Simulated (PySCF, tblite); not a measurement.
**C5H13GeNSi: geometry, infrared bands and NMR shifts**

Aim: predict the infrared bands and NMR shifts of C5H13GeNSi (`CC#[C][GeH2][N]([SiH3])CC`).

The runs use tblite 0.8.0 and PySCF 2.14.0, with density-fitted response routines of our own; the level of theory stands in each step. All values are computed, except where a source is named. Atoms count from 0, in the outputs and in this text.

**1. The starting structure**

21 atoms, charge 0, multiplicity 1; geometry from: force field or distance geometry start.

Bonds of the start (Å): C0–C1 1.47, C1–C2 1.20, C2–Ge3 1.90, Ge3–N4 1.88, N4–Si5 1.80, N4–C6 1.48, C6–C7 1.53, C0–H8 1.11, C0–H9 1.10, C0–H10 1.11, Ge3–H11 1.56, Ge3–H12 1.55, Si5–H13 1.46, Si5–H14 1.47, Si5–H15 1.46, C6–H16 1.11, C6–H17 1.11, C7–H18 1.12, C7–H19 1.11, C7–H20 1.11.

**2. Relaxing the molecule with GFN2-xTB**

The job: settings as JSON, then the geometry in Å.

```
{"job": {"kind": "relax", "xc": "GFN2-xTB", "basis": "xTB"}, "charge": 0, "multiplicity": 1}
C      3.738100     0.478100    -0.946000
C      2.511600     0.466600    -0.137800
C      1.525500     0.441600     0.547000
Ge    -0.062400     0.420300     1.585000
N     -1.443700    -0.503700     0.712200
Si    -0.939100    -2.227100     0.598500
C     -1.645700     0.042100    -0.652600
C     -2.397800     1.368900    -0.595000
H      4.623200     0.559500    -0.285100
H      3.787700    -0.457200    -1.531400
H      3.695200     1.348700    -1.635200
H      0.238700    -0.297500     2.941000
H     -0.505700     1.865600     1.922200
H     -1.994400    -3.016000    -0.039500
H     -0.697100    -2.746100     1.954500
H      0.293900    -2.336800    -0.185000
H     -2.269700    -0.657500    -1.246100
H     -0.682400     0.168500    -1.186100
H     -3.339100     1.251800    -0.004300
H     -2.663700     1.681100    -1.624400
H     -1.782000     2.166100    -0.140600
```

The run is started by

```sh
OMP_NUM_THREADS=1 python probes_run.py task.json out
```

This one command runs all jobs of the session in turn.

Log:

```text
step      E/eV     max force
  0    -649.21760    1.631
  1    -649.30656    2.012
  2    -649.34288    2.009
  3    -649.38670    0.439
  4    -649.39862    0.365
  5    -649.42095    0.390
  6    -649.43051    0.349
  7    -649.44610    0.309
  8    -649.45905    0.424
  9    -649.47461    0.330
 10    -649.48451    0.253
 11    -649.49099    0.206
 12    -649.49606    0.188
 13    -649.50226    0.215
 14    -649.50913    0.228
 15    -649.51478    0.209
 16    -649.51843    0.137
 17    -649.52156    0.160
 18    -649.52467    0.124
 19    -649.52742    0.121
 20    -649.52979    0.099
 21    -649.53183    0.112
 22    -649.53362    0.100
 23    -649.53514    0.102
 24    -649.53637    0.083
 25    -649.53746    0.072
 26    -649.53859    0.083
 27    -649.53974    0.075
 28    -649.54081    0.077
 29    -649.54175    0.086
 30    -649.54257    0.068
 31    -649.54330    0.067
 32    -649.54393    0.062
 33    -649.54448    0.053
 34    -649.54500    0.062
 35    -649.54558    0.055
 36    -649.54622    0.064
 37    -649.54687    0.068
 38    -649.54745    0.055
 39    -649.54798    0.046
 40    -649.54854    0.061
 41    -649.54928    0.071
 42    -649.55021    0.074
 43    -649.55120    0.074
 44    -649.55207    0.074
 45    -649.55286    0.075
 46    -649.55368    0.067
 47    -649.55450    0.064
 48    -649.55510    0.046
 49    -649.55543    0.037
 50    -649.55566    0.034
 51    -649.55594    0.048
 52    -649.55631    0.048
 53    -649.55664    0.034
 54    -649.55686    0.037
 55    -649.55701    0.033
 56    -649.55716    0.037
 57    -649.55735    0.038
 58    -649.55755    0.034
 59    -649.55774    0.032
 60    -649.55793    0.049
 61    -649.55821    0.060
 62    -649.55861    0.064
 63    -649.55915    0.061
 64    -649.55980    0.067
 65    -649.56057    0.071
 66    -649.56143    0.081
 67    -649.56228    0.073
 68    -649.56297    0.064
 69    -649.56346    0.050
 70    -649.56394    0.058
 71    -649.56459    0.067
 72    -649.56543    0.079
 73    -649.56625    0.065
 74    -649.56684    0.043
 75    -649.56723    0.039
 76    -649.56756    0.041
 77    -649.56793    0.052
 78    -649.56838    0.045
 79    -649.56890    0.049
 80    -649.56925    0.034
 81    -649.56958    0.037
 82    -649.56991    0.043
 83    -649.57041    0.050
 84    -649.57104    0.084
 85    -649.57165    0.049
 86    -649.57202    0.048
 87    -649.57222    0.031
 88    -649.57237    0.027
 89    -649.57257    0.034
 90    -649.57280    0.043
 91    -649.57294    0.025
 92    -649.57303    0.019
 93    -649.57309    0.026
 94    -649.57316    0.028
 95    -649.57324    0.025
 96    -649.57335    0.025
 97    -649.57347    0.025
 98    -649.57360    0.026
 99    -649.57372    0.034
100    -649.57387    0.033
101    -649.57407    0.033
102    -649.57432    0.046
103    -649.57459    0.045
104    -649.57481    0.042
105    -649.57499    0.035
106    -649.57519    0.037
107    -649.57558    0.095
108    -649.57607    0.070
109    -649.57676    0.076
110    -649.57775    0.072
111    -649.57810    0.052
112    -649.57846    0.074
113    -649.57869    0.056
114    -649.57902    0.119
115    -649.57938    0.058
116    -649.57989    0.050
117    -649.58024    0.074
118    -649.58081    0.083
119    -649.58140    0.076
120    -649.58169    0.125
121    -649.58271    0.080
122    -649.58332    0.062
123    -649.58423    0.054
124    -649.58487    0.062
125    -649.58615    0.085
126    -649.58768    0.093
127    -649.58949    0.093
128    -649.59034    0.182
129    -649.59212    0.147
130    -649.59386    0.095
131    -649.59605    0.086
132    -649.59779    0.131
133    -649.59930    0.105
134    -649.60115    0.097
135    -649.60266    0.076
136    -649.60382    0.114
137    -649.60491    0.102
138    -649.60585    0.067
139    -649.60666    0.055
140    -649.60699    0.049
141    -649.60731    0.040
142    -649.60762    0.056
143    -649.60786    0.040
144    -649.60820    0.034
145    -649.60844    0.031
146    -649.60861    0.032
147    -649.60876    0.036
148    -649.60899    0.038
149    -649.60926    0.033
150    -649.60952    0.029
151    -649.60976    0.044
152    -649.61003    0.039
153    -649.61038    0.046
154    -649.61078    0.046
155    -649.61115    0.045
156    -649.61147    0.042
157    -649.61181    0.041
158    -649.61228    0.055
159    -649.61295    0.062
160    -649.61366    0.060
161    -649.61427    0.057
162    -649.61475    0.050
163    -649.61525    0.048
164    -649.61559    0.042
165    -649.61591    0.037
166    -649.61621    0.042
167    -649.61655    0.036
168    -649.61679    0.028
169    -649.61699    0.026
170    -649.61712    0.024
171    -649.61726    0.024
172    -649.61745    0.031
173    -649.61776    0.044
174    -649.61828    0.051
175    -649.61903    0.060
176    -649.61996    0.081
177    -649.62085    0.099
178    -649.62187    0.102
179    -649.62301    0.103
180    -649.62494    0.071
181    -649.62570    0.055
182    -649.62629    0.060
183    -649.62661    0.046
184    -649.62697    0.048
185    -649.62741    0.053
186    -649.62779    0.063
187    -649.62829    0.067
188    -649.62896    0.074
189    -649.62998    0.104
190    -649.63133    0.102
191    -649.63271    0.075
192    -649.63333    0.105
193    -649.63428    0.101
194    -649.63485    0.058
195    -649.63567    0.080
196    -649.63628    0.088
197    -649.63697    0.074
198    -649.63771    0.083
199    -649.63853    0.066
200    -649.63938    0.055
201    -649.64017    0.092
202    -649.64062    0.084
203    -649.64145    0.067
204    -649.64194    0.030
205    -649.64233    0.039
206    -649.64260    0.037
207    -649.64295    0.065
208    -649.64331    0.038
209    -649.64364    0.045
210    -649.64394    0.043
211    -649.64417    0.041
212    -649.64433    0.037
213    -649.64447    0.059
214    -649.64459    0.023
215    -649.64469    0.019
216    -649.64476    0.021
217    -649.64482    0.021
218    -649.64488    0.016
219    -649.64494    0.016
220    -649.64499    0.015
221    -649.64505    0.021
222    -649.64512    0.022
223    -649.64519    0.019
224    -649.64525    0.016
225    -649.64530    0.016
226    -649.64533    0.014
227    -649.64536    0.014
228    -649.64539    0.011
229    -649.64541    0.013
230    -649.64543    0.013
231    -649.64546    0.013
232    -649.64548    0.015
233    -649.64552    0.012
234    -649.64556    0.015
235    -649.64562    0.018
236    -649.64568    0.026
237    -649.64574    0.027
238    -649.64581    0.021
239    -649.64588    0.021
240    -649.64598    0.030
241    -649.64609    0.040
242    -649.64621    0.035
243    -649.64632    0.029
244    -649.64643    0.023
245    -649.64653    0.021
246    -649.64660    0.028
247    -649.64667    0.025
248    -649.64673    0.017
249    -649.64679    0.020
250    -649.64685    0.022
251    -649.64691    0.021
252    -649.64699    0.018
253    -649.64710    0.022
254    -649.64726    0.030
255    -649.64749    0.037
256    -649.64775    0.035
257    -649.64799    0.036
258    -649.64825    0.046
259    -649.64856    0.052
260    -649.64915    0.060
261    -649.64956    0.060
262    -649.65006    0.044
263    -649.65049    0.045
264    -649.65090    0.049
265    -649.65117    0.055
266    -649.65151    0.038
267    -649.65173    0.058
268    -649.65192    0.027
269    -649.65201    0.028
270    -649.65210    0.022
271    -649.65215    0.016
272    -649.65218    0.013
273    -649.65221    0.012
274    -649.65223    0.009
```

Along the way: (not every step is listed)

```
step  energy from step 0 (eV)  largest force (eV/Å)
   0                   0.0000                1.6311
   1                  -0.0890                2.0118
   2                  -0.1253                2.0086
   3                  -0.1691                0.4392
   4                  -0.1810                0.3653
   5                  -0.2034                0.3897
   6                  -0.2129                0.3494
   7                  -0.2285                0.3088
   8                  -0.2415                0.4244
  34                  -0.3274                0.0620
  60                  -0.3403                0.0489
  86                  -0.3544                0.0476
 112                  -0.3609                0.0744
 138                  -0.3883                0.0673
 164                  -0.3980                0.0417
 190                  -0.4137                0.1022
 216                  -0.4272                0.0215
 242                  -0.4286                0.0347
 268                  -0.4343                0.0271
 269                  -0.4344                0.0284
 270                  -0.4345                0.0216
 271                  -0.4346                0.0159
 272                  -0.4346                0.0128
 273                  -0.4346                0.0119
 274                  -0.4346                0.0090
```

Distances of close pairs at the start and the end, largest changes first:

```
   bond  before (Å)  after (Å)  change (Å)
 N4–Si5       1.799      1.728      -0.071
Ge3–H11       1.564      1.500      -0.063
 Ge3–N4       1.877      1.836      -0.041
Ge3–H12       1.549      1.514      -0.035
  N4–C6       1.484      1.449      -0.034
 C7–H18       1.117      1.088      -0.030
  C0–C1       1.469      1.446      -0.023
 C0–H10       1.111      1.090      -0.021
```

The end geometry stands in the next job.

**3. Infrared spectrum with GFN2-xTB**

The job: settings as JSON, then the geometry in Å.

```
{"job": {"kind": "ir", "xc": "GFN2-xTB", "basis": "xTB"}, "charge": 0, "multiplicity": 1}
C      3.757424     1.379184    -1.018908
C      2.666934     0.898203    -0.199591
C      1.763807     0.497292     0.492269
Ge     0.327681    -0.143862     1.551332
N     -0.868243    -0.979195     0.435794
Si    -2.141113    -1.936453     1.105871
C     -1.038971    -0.418388    -0.889722
C     -1.880677     0.852353    -0.899481
H      4.661096     1.469102    -0.416694
H      3.943192     0.682593    -1.836128
H      3.510023     2.355769    -1.434332
H      0.794758    -1.166671     2.544466
H     -0.277776     1.026728     2.297334
H     -3.270095    -1.150834     1.634404
H     -1.537543    -2.698808     2.197993
H     -2.610511    -2.786330     0.010184
H     -1.508184    -1.169928    -1.531717
H     -0.047415    -0.190890    -1.299285
H     -2.871777     0.648312    -0.499960
H     -1.977437     1.236222    -1.912435
H     -1.404094     1.612543    -0.280041
```

Log:

```text
mode    cm-1     km/mol
  1      15.0      0.00
  2      24.1      0.17
  3      48.4      0.35
  4      72.1      0.05
  5     101.0      0.23
  6     140.2      2.37
  7     153.0      3.43
  8     174.2      2.91
  9     208.9      0.91
 10     226.0      8.86
 11     307.3      3.87
 12     309.6      1.26
 13     330.4      7.39
 14     405.3     17.88
 15     418.9     25.95
 16     463.3     56.06
 17     482.8     51.94
 18     574.1    101.98
 19     605.3     45.30
 20     621.8     90.84
 21     691.6    403.16
 22     748.0    185.44
 23     801.7     74.97
 24     809.6     79.87
 25     814.1    302.07
 26     834.1    398.94
 27     877.9    188.38
 28     976.2     44.72
 29    1016.3      6.32
 30    1016.9      5.84
 31    1065.2      0.06
 32    1081.0      6.45
 33    1140.7     68.06
 34    1175.9    114.09
 35    1278.7     10.30
 36    1340.4     13.58
 37    1381.8      2.81
 38    1396.5      8.81
 39    1448.4      6.98
 40    1448.9      7.40
 41    1484.5      0.67
 42    1487.3      2.28
 43    1494.1      0.73
 44    1875.0    377.69
 45    1991.2    377.18
 46    2150.7    396.83
 47    2239.5    244.70
 48    2253.5    373.77
 49    2304.0    177.77
 50    2904.8     41.73
 51    2935.9     56.83
 52    2996.3     50.98
 53    3005.2     17.37
 54    3005.8     15.89
 55    3011.8     23.08
 56    3028.7     28.96
 57    3029.0     46.24
```

Which atoms move in the most intense modes:

```
cm⁻¹  km/mol                                   atoms
 692   403.2                      H11 53 %, H12 40 %
 814   302.1  H15 20 %, H13 18 %, H11 16 %, H14 16 %
 834   398.9                      H11 30 %, H12 29 %
1875   377.7                                H12 97 %
1991   377.2                                H11 96 %
2151   396.8                                H13 96 %
2240   244.7                      H15 86 %, H14 11 %
2254   373.8                      H14 86 %, H15 10 %
```

**4. Shielding tensors: PBE0/pcSseg-1**

The job, as its differences from that of step 3:

```diff
@@ -1,2 +1,2 @@
-{"job": {"kind": "ir", "xc": "GFN2-xTB", "basis": "xTB"}, "charge": 0, "multiplicity": 1}
+{"job": {"kind": "nmr", "xc": "PBE0", "basis": "pcSseg-1"}, "charge": 0, "multiplicity": 1}
 C      3.757424     1.379184    -1.018908
```

With the program's defaults for keys left out, this is: GIAO PBE0/pcSseg-1 NMR shielding, non-relativistic, gas phase.

Log:

```text
coarse grid: 76984 points
cycle   1  E = -2618.4907633032  dE =  5.508e-02  |g| = 1.011e+00  |ddm| = 4.593e+00
cycle   2  E = -2618.4190987893  dE =  7.166e-02  |g| = 1.137e+00  |ddm| = 1.620e+00
cycle   3  E = -2618.5938505536  dE = -1.748e-01  |g| = 2.030e-01  |ddm| = 1.065e+00
cycle   4  E = -2618.6015197635  dE = -7.669e-03  |g| = 8.395e-02  |ddm| = 2.293e-01
cycle   5  E = -2618.6027904300  dE = -1.271e-03  |g| = 2.732e-02  |ddm| = 8.150e-02
cycle   6  E = -2618.6029629915  dE = -1.726e-04  |g| = 7.446e-03  |ddm| = 2.296e-02
cycle   7  E = -2618.6029752228  dE = -1.223e-05  |g| = 1.364e-03  |ddm| = 6.731e-03
cycle   8  E = -2618.6029756517  dE = -4.288e-07  |g| = 3.623e-04  |ddm| = 1.306e-03
final grid: 161832 points
cycle   9  E = -2618.6030394312  dE = -8.846e-08  |g| = 4.355e-04  |ddm| = 2.846e-03
cycle  10  E = -2618.6030393768  dE =  5.440e-08  |g| = 6.443e-04  |ddm| = 7.270e-04
cycle  11  E = -2618.6030394696  dE = -9.288e-08  |g| = 1.613e-04  |ddm| = 4.874e-04
cycle  12  E = -2618.6030394760  dE = -6.337e-09  |g| = 1.470e-05  |ddm| = 1.154e-04
cycle  13  E = -2618.6030394760  dE = -3.138e-11  |g| = 8.645e-06  |ddm| = 2.067e-05
converged SCF energy = -2618.6030394760

GIAO shielding tensors (ppm)
atom      isotropic    diamagn.    paramagn.     s11        s22        s33       span
  0 C      180.987     252.129     -71.142    172.193    172.735    198.034     25.841
  1 C       71.532     274.293    -202.762    -30.239    -21.675    266.510    296.749
  2 C      107.165     268.093    -160.928     21.607     27.124    272.765    251.159
  3 Ge    1445.340    2756.990   -1311.650   1339.215   1389.100   1607.705    268.490
  4 N      246.423     332.347     -85.924    227.037    241.970    270.262     43.225
  5 Si     399.234     881.428    -482.193    344.199    369.454    484.049    139.850
  6 C      138.394     245.232    -106.838    116.138    129.555    169.488     53.349
  7 C      167.862     251.304     -83.443    154.498    165.202    183.884     29.386
  8 H       29.599      24.962       4.637     24.345     27.692     36.761     12.415
  9 H       29.596      30.093      -0.497     24.397     28.131     36.259     11.862
 10 H       29.618      29.515       0.103     24.426     28.120     36.309     11.884
 11 H       26.941      29.767      -2.826     19.818     22.478     38.528     18.710
 12 H       26.523      29.978      -3.455     19.896     21.736     37.936     18.040
 13 H       26.828      29.632      -2.804     22.775     24.615     33.093     10.318
 14 H       27.090      29.878      -2.789     22.940     25.750     32.579      9.639
 15 H       27.062      30.135      -3.073     23.589     24.836     32.761      9.172
 16 H       28.742      32.830      -4.088     23.709     27.936     34.581     10.872
 17 H       27.903      34.414      -6.511     22.492     28.554     32.662     10.170
 18 H       30.500      31.454      -0.954     25.968     29.592     35.941      9.973
 19 H       30.788      30.959      -0.171     26.767     27.234     38.363     11.596
 20 H       30.490      33.032      -2.542     25.831     31.414     34.226      8.395
```

It took 1.7 min on 1 thread of Arm Neoverse N1, shared host; peak memory 0.99 GiB.

The references, computed at this level on geometries of the same kind, shield at (ppm): 1H TMS 31.72, 13C TMS 186.9, 29Si TMS 349.2, 15N NH3 267.7, 73Ge GeMe4 1331. Their shielding less the atom's gives the shift. The references are single molecules in the gas phase, so shifts against H2O, NH3, PH3, H3PO4 or CFCl3 are not on the usual liquid scales and can be off by tens of ppm. Atoms listed in one row are averaged.

```
        atoms                              environment  σ (ppm)  δ (ppm)
           C1                            alkyne carbon     71.5    115.4
           C2                            alkyne carbon    107.2     79.8
           C6                      sp3 CH2 bonded to N    138.4     48.5
           C7                            methyl carbon    167.9     19.1
           C0                propargylic methyl carbon    181.0      5.9
     H11, H12   hydrogen on a germanium bonded to C, N    26.73     4.98
H13, H14, H15        hydrogen on a silicon bonded to N    26.99     4.72
     H16, H17       hydrogen on an sp3 CH2 bonded to N    28.32     3.39
  H8, H9, H10  hydrogen on a propargylic methyl carbon    29.60     2.11
H18, H19, H20              hydrogen on a methyl carbon    30.59     1.12
          Ge3            germanium bonded to C, N, 2 H     1445     -114
           N4             nitrogen bonded to C, Ge, Si    246.4     21.3
          Si5                 silicon bonded to N, 3 H    399.2    -50.1
```

The run also stored atomic charges by several schemes (e):

```
atoms  Mulliken    IAO  Hirshfeld  ESP fit
   C0     -0.16  -0.44      -0.09    -0.57
   C1     -0.24   0.00      -0.03     0.31
   C2     -0.39  -0.36      -0.18    -0.53
  Ge3      0.72   0.77       0.39     0.56
   N4     -0.98  -0.73      -0.26    -0.58
  Si5      0.62   0.73       0.33     0.44
   C6     -0.03  -0.14      -0.03     0.32
   C7     -0.29  -0.43      -0.13    -0.37
```

Mayer bond orders: C0–C1 1.17, C1–C2 2.73, C2–Ge3 0.87, Ge3–N4 0.81, N4–Si5 0.96, N4–C6 0.93, C6–C7 1.04.

**5. Results**

| quantity | value |
| --- | --- |
| strongest single infrared mode (GFN2-xTB) | 692 cm⁻¹, 403 km/mol |
| zero-point energy (GFN2-xTB) | 97.5 kcal/mol |
| 13C shifts against TMS (PBE0/pcSseg-1) | 115.4, 79.8, 48.5, 19.1, 5.9 ppm |
| 1H shifts against TMS (PBE0/pcSseg-1, means over atoms taken as alike) | 4.98, 4.72, 3.39, 2.11, 1.12 ppm |
| 73Ge shifts against GeMe4 (PBE0/pcSseg-1) | -114 ppm |
| 15N shifts against NH3 (PBE0/pcSseg-1) | 21.3 ppm |
| 29Si shifts against TMS (PBE0/pcSseg-1) | -50.1 ppm |

The optimisation took 274 steps and gained 0.435 eV; among the close pairs (by a distance rule), N4–Si5 changed most, from 1.799 to 1.728 Å. No mode is imaginary among the 57: a minimum at this level. The strongest single mode, at 692 cm⁻¹, moves mainly H11 and H12. GFN2-xTB is a fitted tight-binding method: band positions and strengths are rough. Its intensities can rank the bands wrongly. At PBE0/pcSseg-1: The widest tensor belongs to C1: span 297 ppm, with a paramagnetic part of -203 ppm. Spin-orbit coupling is left out, which matters for shieldings and couplings at and beside the heavy atoms.
